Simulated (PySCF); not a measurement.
# C6H14N2: the cost of one run

Computed with PySCF 2.14.0 and routines of our own; the level stands in each step. Atoms count from 0.

## 1. The starting structure

22 atoms, charge 0, multiplicity 1; geometry from: GFN2-xTB.

## 2. Magnetic properties: GIAO BHandHLYP/pcSseg-1

The job: settings as JSON, then the geometry in Å.

```
{"job": {"kind": "mag", "xc": "BHandHLYP", "basis": "pcSseg-1", "isotopologues": 2}, "charge": 0, "multiplicity": 1}
C      3.401557    -1.624221     1.142197
C      2.281736    -1.638264     0.445360
C      1.467193    -0.426995     0.120505
N      0.071774    -0.648911     0.459678
N     -0.743960     0.467656     0.158448
C     -1.795971     0.564176     1.150066
C     -1.249947     0.457284    -1.206628
C     -1.810442     1.812089    -1.619824
H      3.967034    -2.520895     1.331120
H      3.803627    -0.711283     1.548663
H      1.897672    -2.569455     0.047443
H      1.805419     0.434871     0.699858
H      1.608721    -0.189959    -0.951516
H     -0.275042    -1.505344     0.017319
H     -2.261111     1.544931     1.084372
H     -2.568366    -0.210281     1.026409
H     -1.340343     0.452488     2.130572
H     -0.408935     0.215757    -1.863980
H     -2.023103    -0.323924    -1.341487
H     -2.001122     1.819337    -2.690595
H     -1.093177     2.593525    -1.383752
H     -2.743626     2.026804    -1.106646
```

Method: GIAO BHandHLYP/pcSseg-1 magnetisability, rotational g tensor and spin-rotation constants, non-relativistic, gas phase.

Started as:

```bash
$ OMP_NUM_THREADS=1 python excited_run.py task.json out
```

The driver reads the jobs from task.json and runs them one after another.

Q: Estimate the wall time and peak memory of this first job on 1 thread of Arm Neoverse V1, shared host.

About 41 s, with a peak of 0.91 GiB.
